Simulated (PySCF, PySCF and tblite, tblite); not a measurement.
**C₅H₈N₂O₂: a path driven as a shift of bonds, and NMR exchange**

How fast is a shift of bonds in C₅H₈N₂O₂ (`COc1n[nH]cc1CO`), and when do the exchanging lines merge?

Programs: PySCF 2.14.0 with density-fitted response routines of our own, and tblite 0.8.0. All values are computed, except where a source is named. Atoms count from 0 throughout.

### Step 1. The starting structure

17 atoms, charge 0, multiplicity 1; geometry from: force field or distance geometry start.

Bonds of the start (Å): C0–H10 1.09, C0–H11 1.09, C0–H9 1.09, C0–O1 1.43, C2–C6 1.42, C2–N3 1.34, C5–C6 1.38, C5–H13 1.07, C6–C7 1.48, C7–H14 1.10, C7–H15 1.10, C7–O8 1.42, N3–N4 1.34, N4–C5 1.37, N4–H12 1.02, O1–C2 1.34, O8–H16 0.97.

### Step 2. GFN2-xTB relaxation, start minimum

The job: settings as JSON, then the geometry in Å.

```
{"job": {"xc": "GFN2-xTB", "basis": "xTB", "kind": "relax"}, "charge": 0, "multiplicity": 1}
C      2.744800    -0.638700    -0.119800
O      1.346100    -0.953700    -0.175800
C      0.536800     0.095300     0.009200
N      1.006500     1.332000     0.213700
N     -0.102000     2.074000     0.338300
C     -1.260700     1.361400     0.197900
C     -0.881000     0.052700    -0.016600
C     -1.735700    -1.131700    -0.225800
O     -2.898200    -1.110600     0.597800
H      3.007900     0.057200    -0.916200
H      3.295500    -1.563400    -0.277200
H      3.016400    -0.241700     0.863700
H      0.000800     3.073100     0.504000
H     -2.221900     1.833600     0.261000
H     -2.076800    -1.164000    -1.270500
H     -1.205900    -2.064100    -0.004200
H     -2.579700    -0.999400     1.511300
```

Started as:

```bash
$ OMP_NUM_THREADS=1 python ens_run.py task.json out
```

One launch serves the whole session.

Standard output:

```text
step      E/eV     max force
  0    -782.04588    1.347
  1    -782.09672    0.628
  2    -782.10934    0.290
  3    -782.11801    0.220
  4    -782.12551    0.249
  5    -782.12928    0.154
  6    -782.13138    0.093
  7    -782.13252    0.071
  8    -782.13325    0.060
  9    -782.13361    0.034
 10    -782.13380    0.040
 11    -782.13395    0.033
 12    -782.13408    0.031
 13    -782.13417    0.026
 14    -782.13425    0.022
 15    -782.13433    0.025
 16    -782.13443    0.025
 17    -782.13454    0.032
 18    -782.13465    0.032
 19    -782.13476    0.027
 20    -782.13489    0.024
 21    -782.13502    0.025
 22    -782.13515    0.025
 23    -782.13527    0.026
 24    -782.13536    0.023
 25    -782.13542    0.020
 26    -782.13547    0.015
 27    -782.13551    0.019
 28    -782.13555    0.018
 29    -782.13559    0.014
 30    -782.13561    0.011
 31    -782.13562    0.011
 32    -782.13564    0.009
 33    -782.13565    0.007
 34    -782.13566    0.008
 35    -782.13566    0.007
 36    -782.13567    0.006
 37    -782.13567    0.005
 38    -782.13568    0.004
 39    -782.13568    0.004
 40    -782.13568    0.006
 41    -782.13569    0.008
 42    -782.13569    0.008
 43    -782.13570    0.006
 44    -782.13570    0.005
 45    -782.13571    0.005
 46    -782.13571    0.006
 47    -782.13571    0.005
 48    -782.13572    0.006
 49    -782.13572    0.007
 50    -782.13573    0.006
 51    -782.13573    0.007
 52    -782.13573    0.005
 53    -782.13574    0.006
 54    -782.13575    0.008
 55    -782.13576    0.012
 56    -782.13577    0.011
 57    -782.13578    0.008
 58    -782.13579    0.010
 59    -782.13580    0.013
 60    -782.13582    0.019
 61    -782.13586    0.023
 62    -782.13591    0.021
 63    -782.13595    0.014
 64    -782.13600    0.016
 65    -782.13604    0.021
 66    -782.13609    0.020
 67    -782.13614    0.015
 68    -782.13617    0.013
 69    -782.13619    0.028
 70    -782.13622    0.023
 71    -782.13626    0.016
 72    -782.13631    0.018
 73    -782.13633    0.014
 74    -782.13641    0.021
 75    -782.13653    0.028
 76    -782.13659    0.037
 77    -782.13666    0.039
 78    -782.13680    0.023
 79    -782.13707    0.019
 80    -782.13744    0.050
 81    -782.13773    0.032
 82    -782.13794    0.072
 83    -782.13824    0.044
 84    -782.13838    0.036
 85    -782.13852    0.047
 86    -782.13865    0.034
 87    -782.13886    0.037
 88    -782.13914    0.040
 89    -782.13938    0.066
 90    -782.13971    0.045
 91    -782.14001    0.058
 92    -782.14042    0.044
 93    -782.14056    0.038
 94    -782.14079    0.049
 95    -782.14098    0.034
 96    -782.14122    0.051
 97    -782.14154    0.060
 98    -782.14188    0.071
 99    -782.14232    0.101
100    -782.14287    0.073
101    -782.14335    0.130
102    -782.14403    0.077
103    -782.14447    0.089
104    -782.14498    0.090
105    -782.14579    0.081
106    -782.14646    0.056
107    -782.14570    0.176
108    -782.14741    0.062
109    -782.14787    0.055
110    -782.14821    0.218
111    -782.14943    0.045
112    -782.14994    0.045
113    -782.14516    0.393
114    -782.15097    0.045
115    -782.15162    0.044
116    -782.14925    0.353
117    -782.15312    0.048
118    -782.15404    0.056
119    -782.15109    0.402
120    -782.15580    0.061
121    -782.15689    0.072
122    -782.15462    0.420
123    -782.15926    0.073
124    -782.16050    0.086
125    -782.15822    0.420
126    -782.16295    0.072
127    -782.16401    0.083
128    -782.16350    0.319
129    -782.16608    0.072
130    -782.16685    0.080
131    -782.16752    0.217
132    -782.16888    0.066
133    -782.16952    0.061
134    -782.17083    0.110
135    -782.17148    0.048
136    -782.17210    0.054
137    -782.17326    0.090
138    -782.17444    0.090
139    -782.17544    0.195
140    -782.17651    0.100
141    -782.17729    0.171
142    -782.17835    0.090
143    -782.17907    0.078
144    -782.18068    0.156
145    -782.18180    0.096
146    -782.18305    0.083
147    -782.18416    0.069
148    -782.18488    0.066
149    -782.18529    0.078
150    -782.18571    0.047
151    -782.18597    0.046
152    -782.18632    0.035
153    -782.18659    0.029
154    -782.18689    0.030
155    -782.18714    0.032
156    -782.18739    0.038
157    -782.18772    0.043
158    -782.18806    0.036
159    -782.18829    0.032
160    -782.18845    0.032
161    -782.18862    0.030
162    -782.18882    0.026
163    -782.18900    0.027
164    -782.18912    0.024
165    -782.18922    0.024
166    -782.18933    0.027
167    -782.18945    0.028
168    -782.18961    0.037
169    -782.18984    0.042
170    -782.19018    0.046
171    -782.19065    0.050
172    -782.19119    0.052
173    -782.19172    0.047
174    -782.19219    0.047
175    -782.19252    0.046
176    -782.19274    0.069
177    -782.19304    0.036
178    -782.19336    0.040
179    -782.19359    0.044
180    -782.19379    0.041
181    -782.19398    0.029
182    -782.19413    0.024
183    -782.19429    0.023
184    -782.19439    0.025
185    -782.19456    0.027
186    -782.19470    0.034
187    -782.19485    0.033
188    -782.19499    0.027
189    -782.19511    0.023
190    -782.19518    0.021
191    -782.19521    0.018
192    -782.19524    0.011
193    -782.19525    0.007
194    -782.19526    0.005
195    -782.19527    0.005
196    -782.19528    0.005
197    -782.19528    0.006
198    -782.19529    0.007
199    -782.19529    0.006
200    -782.19529    0.004
201    -782.19530    0.002
```

The energy fell by 0.149 eV, and the atoms moved 0.94 Å (root mean square).

### Step 3. Relaxed scan, to the middle

The job: settings as JSON, then the geometry in Å.

```
{"job": {"xc": "GFN2-xTB", "basis": "xTB", "coordinate": [["d", [12, 4], 1], ["d", [12, 3], -1]], "kind": "drive"}, "charge": 0, "multiplicity": 1}
C      2.505422    -0.785081     0.342684
O      1.112969    -0.958572     0.172462
C      0.406851     0.183865     0.070887
N      0.935748     1.391905     0.123213
N     -0.097370     2.235305    -0.006580
C     -1.272519     1.586168    -0.133112
C     -1.000887     0.238915    -0.095627
C     -1.916147    -0.939149    -0.193932
O     -1.643678    -1.917948     0.779729
H      2.930813    -0.243143    -0.504954
H      2.930015    -1.784944     0.405588
H      2.713756    -0.223558     1.256330
H      0.071917     3.226893     0.008373
H     -2.200796     2.107976    -0.244269
H     -2.951133    -0.625540    -0.036724
H     -1.836069    -1.378864    -1.203403
H     -0.695891    -2.102198     0.750182
```

Standard output:

```text
point  coordinate     E/eV
  0     -0.913     -782.12795
  1     -0.793     -781.92439
  2     -0.662     -781.58278
  3     -0.492     -781.08161
  4     -0.275     -780.51418
  5     -0.010     -780.21509
```

The highest point is number 5, 44.1 kcal/mol above the first.

### Step 4. Relaxed scan, from the middle, back

The job: settings as JSON, then the geometry in Å.

```
{"job": {"xc": "GFN2-xTB", "basis": "xTB", "coordinate": [["d", [12, 4], 1], ["d", [12, 3], -1]], "kind": "drive"}, "charge": 0, "multiplicity": 1}
C      2.487218    -0.677637     0.337496
O      1.090461    -0.874825     0.235461
C      0.358545     0.234751     0.028699
N      0.874110     1.461725    -0.067122
N     -0.227998     2.352092    -0.265050
C     -1.335130     1.608555    -0.258559
C     -1.036958     0.261701    -0.126174
C     -1.933389    -0.933647    -0.162752
O     -1.618359    -1.878716     0.831559
H      2.865400    -0.140211    -0.534586
H      2.930363    -1.670205     0.387662
H      2.733374    -0.110167     1.239168
H      0.594234     2.422649     0.586154
H     -2.291175     2.075969    -0.384476
H     -2.967466    -0.629075     0.015554
H     -1.876579    -1.398677    -1.161662
H     -0.674230    -2.073298     0.769629
```

Standard output:

```text
point  coordinate     E/eV
  0     -0.222     -780.41258
  1     -0.401     -780.82076
  2     -0.541     -781.23050
  3     -0.661     -781.58376
  4     -0.764     -781.85911
  5     -0.855     -782.04519
  6     -0.941     -782.15617
  7     -1.025     -782.19474
```

### Step 5. Relaxed scan, from the middle, on

job is that of step 4.

Standard output:

```text
point  coordinate     E/eV
  0      0.170     -780.28529
  1      0.362     -780.60602
  2      0.518     -781.00821
  3      0.646     -781.36982
  4      0.756     -781.65728
  5      0.850     -781.85115
  6      0.941     -781.96910
  7      1.026     -782.00816
```

### Step 6. Nudged elastic band, leg 1

The job: settings as JSON, then the geometry in Å.

```
{"job": {"xc": "GFN2-xTB", "basis": "xTB", "kind": "neb"}, "charge": 0, "multiplicity": 1}
C      2.505578    -0.781470     0.317663
O      1.112548    -0.956778     0.153799
C      0.403946     0.185148     0.065727
N      0.931486     1.393600     0.123104
N     -0.103803     2.236495     0.007704
C     -1.278882     1.586547    -0.114706
C     -1.005083     0.239457    -0.089959
C     -1.920041    -0.938714    -0.188823
O     -1.650898    -1.915487     0.787952
H      2.925160    -0.230164    -0.526903
H      2.933135    -1.780750     0.368816
H      2.717417    -0.228131     1.235541
H      0.063791     3.228300     0.028800
H     -2.208771     2.107872    -0.213757
H     -2.955361    -0.624544    -0.035586
H     -1.836777    -1.380340    -1.196946
H     -0.703980    -2.103664     0.758371
```

Standard output:

```text
image   E - E0 / eV
  0       0.0000
  1       0.1736
  2       0.9397
  3       1.9833
  4       0.7463
  5       0.2295
  6       0.1854
```

The highest point is number 3, 45.7 kcal/mol above the first.

### Step 7. Saddle search, leg 1

The job: settings as JSON, then the geometry in Å.

```
{"job": {"xc": "GFN2-xTB", "basis": "xTB", "kind": "saddle"}, "charge": 0, "multiplicity": 1}
C      2.489135    -0.685441     0.254008
O      1.090735    -0.873009     0.163557
C      0.359489     0.236505    -0.046637
N      0.874652     1.466866    -0.143194
N     -0.227781     2.354072    -0.356139
C     -1.331309     1.609437    -0.357734
C     -1.032775     0.261864    -0.213867
C     -1.932934    -0.931221    -0.251254
O     -1.620789    -1.874606     0.745453
H      2.862773    -0.150484    -0.621346
H      2.921734    -1.682686     0.301641
H      2.750245    -0.121068     1.153084
H      0.605799     2.411811     0.510784
H     -2.288064     2.071965    -0.498018
H     -2.966859    -0.625061    -0.072881
H     -1.876819    -1.398091    -1.249888
H     -0.677233    -2.070852     0.682431
```

Standard output:

```text
step      E/eV     max force
  0    -780.21195   0.0342
  1    -780.21264   0.0144
  2    -780.21265   0.0022
lowest wavenumbers (cm-1): -1572.9 68.5 102.8 137.1 146.1 201.8
```

Point group C1; 1 imaginary mode, 1573i cm⁻¹, carried by H12. Steps downhill from it reached both ends.

### Step 8. DFT refinement, start: B3LYP-D3(BJ)/def2-SVP

The job: settings as JSON, then the geometry in Å.

```
{"job": {"xc": "B3LYP", "basis": "def2-SVP", "kind": "refine"}, "charge": 0, "multiplicity": 1}
C      2.505422    -0.785081     0.342684
O      1.112969    -0.958572     0.172462
C      0.406851     0.183865     0.070887
N      0.935748     1.391905     0.123213
N     -0.097370     2.235305    -0.006580
C     -1.272519     1.586168    -0.133112
C     -1.000887     0.238915    -0.095627
C     -1.916147    -0.939149    -0.193932
O     -1.643678    -1.917948     0.779729
H      2.930813    -0.243143    -0.504954
H      2.930015    -1.784944     0.405588
H      2.713756    -0.223558     1.256330
H      0.071917     3.226893     0.008373
H     -2.200796     2.107976    -0.244269
H     -2.951133    -0.625540    -0.036724
H     -1.836069    -1.378864    -1.203403
H     -0.695891    -2.102198     0.750182
```

Standard output:

```text
step      E/eV     max force
  0    -12379.65209   0.9379
  1    -12379.69619   0.2011
  2    -12379.69651   0.0989
  3    -12379.69752   0.0271
  4    -12379.69755   0.0092
```

It took 1.9 min on 1 thread of Arm Neoverse V1, shared host; peak memory 0.63 GiB.

Gain 0.045 eV; displacement 0.05 Å root mean square.

DFT refinement, saddle of leg 1: B3LYP-D3(BJ)/def2-SVP:

The job: settings as JSON, then the geometry in Å.

```
{"job": {"xc": "B3LYP", "basis": "def2-SVP", "kind": "refine"}, "charge": 0, "multiplicity": 1}
C      2.492280    -0.676593     0.252570
O      1.096259    -0.879483     0.152974
C      0.360990     0.228222    -0.052669
N      0.878949     1.456865    -0.149726
N     -0.221865     2.349032    -0.349035
C     -1.327670     1.607275    -0.349899
C     -1.032105     0.258086    -0.213483
C     -1.937883    -0.930777    -0.253825
O     -1.636958    -1.876815     0.743830
H      2.868680    -0.153195    -0.628866
H      2.935614    -1.667444     0.323604
H      2.737203    -0.092353     1.143407
H      0.617638     2.401920     0.508223
H     -2.285198     2.071867    -0.480064
H     -2.970584    -0.618428    -0.080441
H     -1.880553    -1.397961    -1.251919
H     -0.694796    -2.080218     0.685319
```

Standard output:

```text
step      E/eV     max force
  0    -12377.33955   1.4747
  1    -12377.44745   0.4221
  2    -12377.45167   0.1831
  3    -12377.45313   0.0567
  4    -12377.45298   0.0687
  5    -12377.45335   0.0142
```

Run time: 2.3 min. Hardware: 1 thread of Arm Neoverse V1, shared host; peak memory 0.64 GiB.

The energy fell by 0.114 eV, and the atoms moved 0.06 Å (root mean square).

### Step 9. DFT refinement, end: B3LYP-D3(BJ)/def2-SVP

The job: settings as JSON, then the geometry in Å.

```
{"job": {"xc": "B3LYP", "basis": "def2-SVP", "kind": "refine"}, "charge": 0, "multiplicity": 1}
C      2.460378    -0.556582     0.398597
O      1.089950    -0.811711     0.182330
C      0.274400     0.258746     0.042664
N      0.662239     1.554519     0.043368
N     -0.381029     2.382953    -0.111796
C     -1.439674     1.609042    -0.207828
C     -1.101097     0.247389    -0.120908
C     -1.982457    -0.959779    -0.185141
O     -1.630934    -1.947651     0.754922
H      2.908746    -0.034221    -0.452662
H      2.928154    -1.533325     0.506223
H      2.618940     0.023099     1.313543
H      1.586385     1.939116     0.149946
H     -2.413171     2.035982    -0.338071
H     -3.013864    -0.676592     0.037939
H     -1.953987    -1.382364    -1.204764
H     -0.683514    -2.111243     0.672434
```

Standard output:

```text
step      E/eV     max force
  0    -12379.33414   1.2811
  1    -12379.38178   0.3609
  2    -12379.38469   0.0415
  3    -12379.38378   0.1757
  4    -12379.38488   0.0309
  5    -12379.38496   0.0169
  6    -12379.38503   0.0145
```

It took 2.5 min on 1 thread of Arm Neoverse V1, shared host; peak memory 0.64 GiB.

Gain 0.051 eV; displacement 0.07 Å root mean square.

### Step 10. Shieldings, start: PBE0/pcSseg-1

The job: settings as JSON, then the geometry in Å.

```
{"job": {"kind": "nmr", "xc": "PBE0", "basis": "pcSseg-1", "pop": false}, "charge": 0, "multiplicity": 1}
C      2.506258    -0.808305     0.330025
O      1.103765    -0.935386     0.145338
C      0.403192     0.213874     0.051579
N      0.948305     1.417482     0.116873
N     -0.105313     2.255367     0.002491
C     -1.292531     1.602897    -0.119726
C     -1.012472     0.247351    -0.097446
C     -1.898118    -0.959463    -0.200753
O     -1.654432    -1.901705     0.823524
H      2.966625    -0.271285    -0.514886
H      2.906892    -1.828142     0.392306
H      2.733279    -0.253100     1.254594
H      0.053432     3.253630     0.025880
H     -2.236833     2.135551    -0.212696
H     -2.955257    -0.658907    -0.124273
H     -1.772242    -1.422082    -1.202922
H     -0.701547    -2.075746     0.820937
```

Standard output:

```text
coarse grid: 14688 points
cycle   1  E = -454.5184203640  dE =  1.641e+00  |g| = 7.640e-01  |ddm| = 3.896e+00
cycle   2  E = -454.4163030806  dE =  1.021e-01  |g| = 1.078e+00  |ddm| = 1.667e+00
cycle   3  E = -454.6259172353  dE = -2.096e-01  |g| = 1.249e-01  |ddm| = 1.063e+00
cycle   4  E = -454.6280764673  dE = -2.159e-03  |g| = 7.436e-02  |ddm| = 1.588e-01
cycle   5  E = -454.6292289796  dE = -1.153e-03  |g| = 1.843e-02  |ddm| = 6.986e-02
cycle   6  E = -454.6292977831  dE = -6.880e-05  |g| = 6.462e-03  |ddm| = 2.316e-02
cycle   7  E = -454.6293070547  dE = -9.272e-06  |g| = 2.070e-03  |ddm| = 8.251e-03
final grid: 143416 points
cycle   8  E = -454.6996129774  dE = -2.897e-05  |g| = 1.313e-02  |ddm| = 3.427e-02
cycle   9  E = -454.6995722725  dE =  4.070e-05  |g| = 1.989e-02  |ddm| = 2.281e-02
cycle  10  E = -454.6996447622  dE = -7.249e-05  |g| = 1.761e-03  |ddm| = 1.498e-02
cycle  11  E = -454.6996454696  dE = -7.074e-07  |g| = 4.838e-04  |ddm| = 1.948e-03
cycle  12  E = -454.6996455137  dE = -4.410e-08  |g| = 1.657e-04  |ddm| = 5.297e-04
cycle  13  E = -454.6996455196  dE = -5.892e-09  |g| = 4.741e-05  |ddm| = 1.701e-04
cycle  14  E = -454.6996455200  dE = -4.248e-10  |g| = 1.987e-05  |ddm| = 5.649e-05
converged SCF energy = -454.6996455200

GIAO shielding tensors (ppm)
atom      isotropic    diamagn.    paramagn.     s11        s22        s33       span
  0 C      128.076     243.191    -115.114     99.618    106.465    178.146     78.528
  1 O      252.689     400.164    -147.475    166.360    291.091    300.615    134.256
  2 C       16.460     252.768    -236.308    -53.285     22.699     79.965    133.250
  3 N      -29.870     329.350    -359.219   -225.769    -34.356    170.516    396.285
  4 N       70.899     327.064    -256.165    -24.354     99.541    137.509    161.864
  5 C       54.832     248.871    -194.038    -12.975     46.171    131.301    144.275
  6 C       71.728     264.347    -192.619     16.556     51.550    147.076    130.520
  7 C      125.379     236.596    -111.216     99.575    111.588    164.976     65.401
  8 O      304.309     390.143     -85.833    275.053    296.377    341.499     66.446
  9 H       27.309      28.502      -1.193     23.814     24.756     33.357      9.543
 10 H       27.439      27.734      -0.295     23.147     25.869     33.301     10.154
 11 H       27.348      28.495      -1.147     23.925     24.830     33.289      9.364
 12 H       23.260      31.718      -8.458     17.194     23.485     29.101     11.906
 13 H       24.239      30.550      -6.311     21.720     25.204     25.794      4.074
 14 H       26.978      27.025      -0.047     21.896     27.197     31.841      9.945
 15 H       26.407      27.598      -1.191     22.399     25.945     30.878      8.479
 16 H       29.542      33.178      -3.636     17.541     29.015     42.069     24.527
```

Run time: 33 s. Hardware: 1 thread of Arm Neoverse V1, shared host; peak memory 0.85 GiB.

In short: HOMO -6.60 eV, LUMO 0.46 eV; dipole 2.79 D.

[end of part 1 of 2]
